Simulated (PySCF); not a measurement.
# C3H7AlClN: core binding energies at several levels of theory, part 2 of 4

PySCF 2.14.0. Atoms count from 0. The steps go on from the part before.

### Step 5. Core holes by ΔSCF: PBE0, X2C

Job settings and geometry (Å):

```
{"job": {"kind": "xps", "xc": "PBE0"}, "charge": 0, "multiplicity": 1}
C     -2.198673     0.522678    -0.419082
C     -1.437641    -0.702148     0.089788
C     -0.001123    -0.548410    -0.043619
N      1.131549    -0.379321    -0.162045
Al     3.099636     0.084349    -0.255484
Cl     2.875412     1.919427    -1.355445
H     -1.992612     0.704057    -1.482881
H     -3.277449     0.356984    -0.297067
H     -1.919516     1.423974     0.143837
H     -1.723335    -1.613990    -0.459764
H     -1.646632    -0.894447     1.154932
H      3.414749     0.255176     1.296739
H      3.683390    -1.144171    -1.081636
```

With the program's defaults for keys left out, this is: delta-SCF UKS PBE0, pcX-2 on the ionised atom, pcseg-1 elsewhere, spin-free X2C.

The log of the run:

```text
ground state, core basis on atom 0 (C), 158 functions
  cycle   1  E = -877.13057827  |g| = 4.44e-01
  cycle   2  E = -877.04201417  |g| = 8.07e-01
  cycle   3  E = -877.18301076  |g| = 1.62e-01
  cycle   4  E = -877.18906061  |g| = 4.05e-02
  cycle   5  E = -877.18945926  |g| = 5.07e-03
  cycle   6  E = -877.18946600  |g| = 1.70e-03
  cycle   7  E = -877.18946607  |g| = 2.58e-04
  E(ground) = -877.18985774 Eh
hole in C 1s of atom 0
  cycle   1  E = -865.91628446  |g| = 1.51e+00
  cycle   2  E = -863.85207409  |g| = 2.13e+00
  cycle   3  E = -866.21223775  |g| = 6.60e-01
  cycle   4  E = -866.35493703  |g| = 5.06e-01
  cycle   5  E = -866.45544445  |g| = 1.39e-01
  cycle   6  E = -866.46334783  |g| = 5.14e-02
  cycle   7  E = -866.46447594  |g| = 7.23e-03
  cycle   8  E = -866.46450423  |g| = 1.99e-03
  cycle   9  E = -866.46450690  |g| = 7.90e-04
  cycle  10  E = -866.46450814  |g| = 3.26e-04
  E(ion) = -866.46492488 Eh   <S^2> = 0.7628   hole on atom = 1.000   binding energy = 291.840 eV
ground state, core basis on atom 1 (C), 158 functions
  cycle   1  E = -877.19111416  |g| = 5.84e-02
  cycle   2  E = -877.19107580  |g| = 2.01e-02
  cycle   3  E = -877.19094576  |g| = 3.17e-02
  cycle   4  E = -877.19115646  |g| = 5.80e-03
  cycle   5  E = -877.19116585  |g| = 1.96e-04
  E(ground) = -877.19148705 Eh
hole in C 1s of atom 1
  cycle   1  E = -865.86952342  |g| = 1.51e+00
  cycle   2  E = -860.85325957  |g| = 3.10e+00
  cycle   3  E = -866.08980903  |g| = 7.33e-01
  cycle   4  E = -866.24257164  |g| = 6.46e-01
  cycle   5  E = -866.40180608  |g| = 1.69e-01
  cycle   6  E = -866.41768688  |g| = 5.69e-02
  cycle   7  E = -866.41926204  |g| = 7.51e-03
  cycle   8  E = -866.41930050  |g| = 2.44e-03
  cycle   9  E = -866.41930457  |g| = 1.07e-03
  cycle  10  E = -866.41930683  |g| = 4.36e-04
  E(ion) = -866.41966781 Eh   <S^2> = 0.7622   hole on atom = 1.000   binding energy = 293.116 eV
ground state, core basis on atom 2 (C), 158 functions
  cycle   1  E = -877.19531798  |g| = 6.20e-02
  cycle   2  E = -877.19522074  |g| = 3.14e-02
  cycle   3  E = -877.19514682  |g| = 3.69e-02
  cycle   4  E = -877.19541635  |g| = 9.00e-03
  cycle   5  E = -877.19543494  |g| = 3.55e-04
  E(ground) = -877.19560900 Eh
hole in C 1s of atom 2
  cycle   1  E = -865.85097792  |g| = 1.51e+00
  cycle   2  E = -861.22059431  |g| = 2.69e+00
  cycle   3  E = -865.94600817  |g| = 8.49e-01
  cycle   4  E = -866.19885754  |g| = 6.84e-01
  cycle   5  E = -866.38278201  |g| = 2.37e-01
  cycle   6  E = -866.40538508  |g| = 6.59e-02
  cycle   7  E = -866.40803499  |g| = 1.82e-02
  cycle   8  E = -866.40841121  |g| = 8.00e-03
  cycle   9  E = -866.40852581  |g| = 4.74e-03
  cycle  10  E = -866.40863675  |g| = 3.67e-03
  cycle  11  E = -866.40868428  |g| = 1.79e-03
  cycle  12  E = -866.40868810  |g| = 6.56e-04
  cycle  13  E = -866.40868764  |g| = 2.08e-04
  E(ion) = -866.40892460 Eh   <S^2> = 0.8659   hole on atom = 1.000   binding energy = 293.521 eV
ground state, core basis on atom 3 (N), 158 functions
  cycle   1  E = -877.20358345  |g| = 7.89e-02
  cycle   2  E = -877.20243669  |g| = 8.18e-02
  cycle   3  E = -877.20325059  |g| = 5.34e-02
  cycle   4  E = -877.20384615  |g| = 1.00e-03
  cycle   5  E = -877.20384510  |g| = 2.65e-04
  E(ground) = -877.20405999 Eh
hole in N 1s of atom 3
  cycle   1  E = -861.56400970  |g| = 1.86e+00
  cycle   2  E = -856.57396905  |g| = 2.75e+00
  cycle   3  E = -861.55518942  |g| = 1.02e+00
  cycle   4  E = -862.17748470  |g| = 4.63e-01
  cycle   5  E = -862.24511386  |g| = 2.23e-01
  cycle   6  E = -862.26395806  |g| = 6.87e-02
  cycle   7  E = -862.26776134  |g| = 1.35e-02
  cycle   8  E = -862.26790699  |g| = 3.70e-03
  cycle   9  E = -862.26792735  |g| = 2.11e-03
  cycle  10  E = -862.26793724  |g| = 1.29e-03
  cycle  11  E = -862.26794215  |g| = 5.76e-04
  cycle  12  E = -862.26794373  |g| = 2.35e-04
  E(ion) = -862.26819191 Eh   <S^2> = 0.7764   hole on atom = 1.000   binding energy = 406.426 eV
ground state, core basis on atom 4 (Al), 169 functions
  cycle   1  E = -877.23447847  |g| = 1.81e-01
  cycle   2  E = -877.23395018  |g| = 6.84e-02
  cycle   3  E = -877.23231682  |g| = 1.10e-01
  cycle   4  E = -877.23484405  |g| = 1.26e-02
  cycle   5  E = -877.23487703  |g| = 9.10e-04
  cycle   6  E = -877.23487757  |g| = 1.33e-04
  E(ground) = -877.23497829 Eh
hole in Al 1s of atom 4
  cycle   1  E = -818.72375438  |g| = 4.02e+00
  cycle   2  E = -819.16894626  |g| = 1.79e+00
  cycle   3  E = -819.51274262  |g| = 6.63e-01
  cycle   4  E = -819.64774857  |g| = 4.66e-01
  cycle   5  E = -819.73612271  |g| = 1.18e-01
  cycle   6  E = -819.74338565  |g| = 1.52e-02
  cycle   7  E = -819.74351851  |g| = 4.18e-03
  cycle   8  E = -819.74352913  |g| = 7.49e-04
  cycle   9  E = -819.74352980  |g| = 1.84e-04
  E(ion) = -819.74364249 Eh   <S^2> = 0.7518   hole on atom = 1.000   binding energy = 1564.419 eV
hole in Al 2p of atom 4
  cycle   1  E = -874.02519938  |g| = 1.08e+00
  cycle   2  E = -874.06151128  |g| = 8.24e-01
  cycle   3  E = -874.24140872  |g| = 3.55e-01
  cycle   4  E = -874.29633385  |g| = 1.27e-01
  cycle   5  E = -874.30220031  |g| = 4.28e-02
  cycle   6  E = -874.30324479  |g| = 4.21e-03
  cycle   7  E = -874.30325628  |g| = 9.10e-04
  cycle   8  E = -874.30325651  |g| = 2.72e-04
  E(ion) = -874.30335804 Eh   <S^2> = 0.7515   hole on atom = 1.003   binding energy = 79.773 eV
  2p3/2 = 79.540 eV   2p1/2 = 79.974 eV
ground state, core basis on atom 5 (Cl), 169 functions
  cycle   1  E = -877.37394676  |g| = 3.24e-01
  cycle   2  E = -877.37405660  |g| = 3.25e-02
  cycle   3  E = -877.37390509  |g| = 3.57e-02
  cycle   4  E = -877.37410507  |g| = 1.81e-02
  cycle   5  E = -877.37417374  |g| = 1.57e-03
  cycle   6  E = -877.37417553  |g| = 5.63e-05
  E(ground) = -877.37426348 Eh
hole in Cl 1s of atom 5
  cycle   1  E = -772.34897297  |g| = 5.51e+00
  cycle   2  E = -773.14364623  |g| = 1.92e+00
  cycle   3  E = -773.54522738  |g| = 4.14e-01
  cycle   4  E = -773.57927598  |g| = 2.13e-01
  cycle   5  E = -773.59466344  |g| = 9.70e-02
  cycle   6  E = -773.59863401  |g| = 3.58e-03
  cycle   7  E = -773.59863873  |g| = 1.83e-03
  cycle   8  E = -773.59864126  |g| = 2.12e-04
  E(ion) = -773.59868913 Eh   <S^2> = 0.7512   hole on atom = 1.000   binding energy = 2823.877 eV
hole in Cl 2p of atom 5
  cycle   1  E = -869.40075859  |g| = 1.66e+00
  cycle   2  E = -869.63432352  |g| = 1.03e+00
  cycle   3  E = -869.85830891  |g| = 1.07e-01
  cycle   4  E = -869.85214602  |g| = 1.61e-01
  cycle   5  E = -869.86329459  |g| = 1.17e-02
  cycle   6  E = -869.86336132  |g| = 1.50e-03
  cycle   7  E = -869.86336188  |g| = 6.23e-04
  cycle   8  E = -869.86336258  |g| = 1.58e-04
  E(ion) = -869.86335591 Eh   <S^2> = 0.7520   hole on atom = 1.001   binding energy = 204.382 eV
  2p3/2 = 203.780 eV   2p1/2 = 205.424 eV
```

Run time: 76 s. Hardware: 1 thread of Arm Neoverse V1, shared host; peak memory 0.81 GiB.

The holes in one table. −ε is the ground-state orbital energy:

```csv
hole,stands for,environment,ΔSCF (eV; 2p as the shell's mean),−ε (eV),⟨S²⟩
C1s on C0,C0,methyl carbon,291.84,279.8,0.763
C1s on C1,C1,sp3 CH2 α to a nitrile,293.12,281.1,0.762
C1s on C2,C2,nitrilium-type carbon,293.52 (doubtful),281.7,0.866
N1s on N3,N3,donor nitrogen of a Lewis adduct,406.43,393.7,0.776
Al1s on Al4,Al4,"aluminium bonded to Cl, N, 2 H",1564.42,1530.2,0.752
Al2p on Al4,Al4,"aluminium bonded to Cl, N, 2 H",79.68,73.0,0.752
Cl1s on Cl5,Cl5,chlorine bonded to Al,2823.88,2775.4,0.751
Cl2p on Cl5,Cl5,chlorine bonded to Al,204.33,195.8,0.752
```

Doubtful: the ion did not converge, its hole moved, or its ⟨S²⟩ is well above 0.75.

With the spin-orbit splitting: Al4 2p3/2 79.54, 2p1/2 79.97 eV; Cl5 2p3/2 203.78, 2p1/2 205.42 eV. The table gives each 2p level as the mean over the whole 2p shell (two parts 2p3/2, one part 2p1/2), which differs a little from the single hole in the log.

### Step 6. X-ray photoelectron lines: PBE, X2C

Settings changed since step 5:

```diff
@@ -1,2 +1,2 @@
-{"job": {"kind": "xps", "xc": "PBE0"}, "charge": 0, "multiplicity": 1}
+{"job": {"kind": "xps", "xc": "PBE"}, "charge": 0, "multiplicity": 1}
 C     -2.198673     0.522678    -0.419082
```

Level: delta-SCF UKS PBE, pcX-2 on the ionised atom, pcseg-1 elsewhere, spin-free X2C.

The log of the run:

```text
ground state, core basis on atom 0 (C), 158 functions
  cycle   1  E = -877.03782586  |g| = 5.22e-01
  cycle   2  E = -876.81494012  |g| = 1.12e+00
  cycle   3  E = -877.08849497  |g| = 3.53e-01
  cycle   4  E = -877.11647151  |g| = 7.32e-02
  cycle   5  E = -877.11782308  |g| = 1.26e-02
  cycle   6  E = -877.11786733  |g| = 3.49e-03
  cycle   7  E = -877.11787158  |g| = 5.01e-04
  cycle   8  E = -877.11787134  |g| = 1.16e-04
  E(ground) = -877.11839204 Eh
hole in C 1s of atom 0
  cycle   1  E = -865.85858817  |g| = 1.52e+00
  cycle   2  E = -848.81023403  |g| = 4.14e+00
  cycle   3  E = -865.95059929  |g| = 8.47e-01
  cycle   4  E = -865.84642596  |g| = 1.09e+00
  cycle   5  E = -866.32647488  |g| = 3.72e-01
  cycle   6  E = -866.39933329  |g| = 1.26e-01
  cycle   7  E = -866.40912372  |g| = 2.72e-02
  cycle   8  E = -866.40952104  |g| = 9.58e-03
  cycle   9  E = -866.40957367  |g| = 3.26e-03
  cycle  10  E = -866.40958096  |g| = 5.69e-04
  cycle  11  E = -866.40958090  |g| = 2.01e-04
  E(ion) = -866.41013080 Eh   <S^2> = 0.7606   hole on atom = 1.000   binding energy = 291.387 eV
ground state, core basis on atom 1 (C), 158 functions
  cycle   1  E = -877.11905273  |g| = 7.27e-02
  cycle   2  E = -877.11885391  |g| = 3.39e-02
  cycle   3  E = -877.11794468  |g| = 7.27e-02
  cycle   4  E = -877.11907420  |g| = 1.35e-02
  cycle   5  E = -877.11911571  |g| = 5.64e-04
  cycle   6  E = -877.11911755  |g| = 1.41e-04
  E(ground) = -877.11953909 Eh
hole in C 1s of atom 1
  cycle   1  E = -865.81288650  |g| = 1.52e+00
  cycle   2  E = -847.67079714  |g| = 4.64e+00
  cycle   3  E = -865.81243383  |g| = 9.63e-01
  cycle   4  E = -865.84993227  |g| = 1.07e+00
  cycle   5  E = -862.80410843  |g| = 1.87e+00
  cycle   6  E = -866.35501055  |g| = 1.54e-01
  cycle   7  E = -866.36289607  |g| = 8.30e-02
  cycle   8  E = -866.36684487  |g| = 1.74e-02
  cycle   9  E = -866.36698093  |g| = 9.33e-03
  cycle  10  E = -866.36704774  |g| = 3.39e-03
  cycle  11  E = -866.36705502  |g| = 7.31e-04
  cycle  12  E = -866.36705542  |g| = 2.78e-04
  E(ion) = -866.36752300 Eh   <S^2> = 0.7602   hole on atom = 1.000   binding energy = 292.577 eV
ground state, core basis on atom 2 (C), 158 functions
  cycle   1  E = -877.12302856  |g| = 7.67e-02
  cycle   2  E = -877.12240274  |g| = 5.99e-02
  cycle   3  E = -877.12159950  |g| = 8.59e-02
  cycle   4  E = -877.12309294  |g| = 1.94e-02
  cycle   5  E = -877.12318683  |g| = 1.04e-03
  cycle   6  E = -877.12318724  |g| = 2.79e-04
  E(ground) = -877.12342411 Eh
hole in C 1s of atom 2
  cycle   1  E = -865.80065722  |g| = 1.52e+00
  cycle   2  E = -855.87299397  |g| = 3.52e+00
  cycle   3  E = -865.72852318  |g| = 1.00e+00
  cycle   4  E = -865.95240020  |g| = 9.73e-01
  cycle   5  E = -865.49605593  |g| = 1.15e+00
  cycle   6  E = -866.32500797  |g| = 2.91e-01
  cycle   7  E = -866.03913998  |g| = 6.85e-01
  cycle   8  E = -866.33584054  |g| = 2.06e-01
  cycle   9  E = -866.36290741  |g| = 8.67e-02
  cycle  10  E = -866.36912881  |g| = 2.84e-02
  cycle  11  E = -866.36991973  |g| = 6.42e-03
  cycle  12  E = -866.36995351  |g| = 2.20e-03
  cycle  13  E = -866.36995911  |g| = 6.39e-04
  cycle  14  E = -866.36995788  |g| = 4.75e-04
  E(ion) = -866.37026466 Eh   <S^2> = 0.8507   hole on atom = 1.000   binding energy = 292.608 eV
ground state, core basis on atom 3 (N), 158 functions
  cycle   1  E = -877.13142349  |g| = 9.82e-02
  cycle   2  E = -877.12732199  |g| = 1.45e-01
  cycle   3  E = -877.12996241  |g| = 9.30e-02
  cycle   4  E = -877.13180630  |g| = 3.31e-03
  cycle   5  E = -877.13180974  |g| = 7.03e-04
  cycle   6  E = -877.13181077  |g| = 1.77e-04
  E(ground) = -877.13210422 Eh
hole in N 1s of atom 3
  cycle   1  E = -861.51013691  |g| = 1.88e+00
  cycle   2  E = -855.71382334  |g| = 3.05e+00
  cycle   3  E = -861.29378988  |g| = 1.13e+00
  cycle   4  E = -862.03172330  |g| = 7.03e-01
  cycle   5  E = -861.99126129  |g| = 5.75e-01
  cycle   6  E = -862.20173169  |g| = 1.41e-01
  cycle   7  E = -861.75182568  |g| = 7.03e-01
  cycle   8  E = -862.03424753  |g| = 4.47e-01
  cycle   9  E = -862.14497105  |g| = 2.75e-01
  cycle  10  E = -862.20583213  |g| = 1.16e-01
  cycle  11  E = -862.22021347  |g| = 7.96e-03
  cycle  12  E = -862.22012076  |g| = 1.22e-02
  cycle  13  E = -862.22023832  |g| = 5.56e-03
  cycle  14  E = -862.22027226  |g| = 2.12e-03
  cycle  15  E = -862.22027831  |g| = 6.37e-04
  cycle  16  E = -862.22028056  |g| = 6.91e-04
  cycle  17  E = -862.22028023  |g| = 1.77e-04
  E(ion) = -862.22060972 Eh   <S^2> = 0.7779   hole on atom = 1.000   binding energy = 405.762 eV
ground state, core basis on atom 4 (Al), 169 functions
  cycle   1  E = -877.16303114  |g| = 2.31e-01
  cycle   2  E = -877.16120962  |g| = 1.09e-01
  cycle   3  E = -877.15147150  |g| = 2.36e-01
  cycle   4  E = -877.16334659  |g| = 3.02e-02
  cycle   5  E = -877.16354126  |g| = 3.44e-03
  cycle   6  E = -877.16354506  |g| = 5.22e-04
  cycle   7  E = -877.16354254  |g| = 2.30e-04
  E(ground) = -877.16366000 Eh
hole in Al 1s of atom 4
  cycle   1  E = -818.67922690  |g| = 4.04e+00
  cycle   2  E = -818.43638241  |g| = 2.33e+00
  cycle   3  E = -818.78709895  |g| = 1.27e+00
  cycle   4  E = -819.35978994  |g| = 8.79e-01
  cycle   5  E = -819.64645703  |g| = 3.32e-01
  cycle   6  E = -819.70654075  |g| = 5.96e-02
  cycle   7  E = -819.70870015  |g| = 2.26e-02
  cycle   8  E = -819.70904988  |g| = 5.51e-03
  cycle   9  E = -819.70906518  |g| = 1.50e-03
  cycle  10  E = -819.70906437  |g| = 4.82e-04
  E(ion) = -819.70919408 Eh   <S^2> = 0.7514   hole on atom = 1.000   binding energy = 1563.416 eV
hole in Al 2p of atom 4
  cycle   1  E = -873.95897881  |g| = 1.09e+00
  cycle   2  E = -873.67494378  |g| = 1.18e+00
  cycle   3  E = -874.03139188  |g| = 6.37e-01
  cycle   4  E = -874.20712567  |g| = 2.73e-01
  cycle   5  E = -874.23426233  |g| = 1.06e-01
  cycle   6  E = -874.24072240  |g| = 1.64e-02
  cycle   7  E = -874.24090939  |g| = 3.65e-03
  cycle   8  E = -874.24091790  |g| = 1.11e-03
  cycle   9  E = -874.24091821  |g| = 3.77e-04
  E(ion) = -874.24102968 Eh   <S^2> = 0.7512   hole on atom = 1.003   binding energy = 79.529 eV
  2p3/2 = 79.278 eV   2p1/2 = 79.723 eV
ground state, core basis on atom 5 (Cl), 169 functions
  cycle   1  E = -877.30393336  |g| = 4.13e-01
  cycle   2  E = -877.30387681  |g| = 5.51e-02
  cycle   3  E = -877.30192269  |g| = 1.04e-01
  cycle   4  E = -877.30400117  |g| = 4.06e-02
  cycle   5  E = -877.30433763  |g| = 4.92e-03
  cycle   6  E = -877.30434360  |g| = 4.22e-04
  E(ground) = -877.30450254 Eh
hole in Cl 1s of atom 5
  cycle   1  E = -772.32117972  |g| = 5.56e+00
  cycle   2  E = -772.82251837  |g| = 2.29e+00
  cycle   3  E = -773.36408977  |g| = 7.44e-01
  cycle   4  E = -773.44296816  |g| = 5.54e-01
  cycle   5  E = -773.54941958  |g| = 2.70e-01
  cycle   6  E = -773.58148228  |g| = 1.08e-02
  cycle   7  E = -773.58152425  |g| = 7.37e-03
  cycle   8  E = -773.58154891  |g| = 1.69e-03
  cycle   9  E = -773.58155003  |g| = 5.50e-04
  cycle  10  E = -773.58155020  |g| = 1.08e-04
  E(ion) = -773.58163179 Eh   <S^2> = 0.7509   hole on atom = 1.000   binding energy = 2822.443 eV
hole in Cl 2p of atom 5
  cycle   1  E = -869.34094912  |g| = 1.67e+00
  cycle   2  E = -869.38297781  |g| = 1.29e+00
  cycle   3  E = -869.77792544  |g| = 2.47e-01
  cycle   4  E = -869.75116428  |g| = 3.58e-01
  cycle   5  E = -869.80691990  |g| = 4.36e-02
  cycle   6  E = -869.80812390  |g| = 4.99e-03
  cycle   7  E = -869.80813928  |g| = 1.90e-03
  cycle   8  E = -869.80814088  |g| = 5.75e-04
  cycle   9  E = -869.80814151  |g| = 1.71e-04
  E(ion) = -869.80815043 Eh   <S^2> = 0.7512   hole on atom = 1.001   binding energy = 203.986 eV
  2p3/2 = 203.367 eV   2p1/2 = 205.023 eV
```

Wall time 39 s (1 thread of Arm Neoverse V1, shared host); peak memory 0.64 GiB.

Binding energies by hole, beside the orbital energy of the ground state; the difference holds orbital relaxation and, for a density functional, its self-interaction error:

```csv
hole,stands for,environment,ΔSCF (eV; 2p as the shell's mean),−ε (eV),⟨S²⟩
C1s on C0,C0,methyl carbon,291.39,270.5,0.761
C1s on C1,C1,sp3 CH2 α to a nitrile,292.58,271.8,0.760
C1s on C2,C2,nitrilium-type carbon,292.61 (doubtful),272.2,0.851
N1s on N3,N3,donor nitrogen of a Lewis adduct,405.76,382.6,0.778
Al1s on Al4,Al4,"aluminium bonded to Cl, N, 2 H",1563.42,1508.9,0.751
Al2p on Al4,Al4,"aluminium bonded to Cl, N, 2 H",79.43,68.1,0.751
Cl1s on Cl5,Cl5,chlorine bonded to Al,2822.44,2746.8,0.751
Cl2p on Cl5,Cl5,chlorine bonded to Al,203.92,188.6,0.751
```

Doubtful: the ion did not converge, its hole moved, or its ⟨S²⟩ is well above 0.75.

With the spin-orbit splitting: Al4 2p3/2 79.28, 2p1/2 79.72 eV; Cl5 2p3/2 203.37, 2p1/2 205.02 eV. The table gives each 2p level as the mean over the whole 2p shell (two parts 2p3/2, one part 2p1/2), which differs a little from the single hole in the log.

(Part 2 of 4 ends here.)
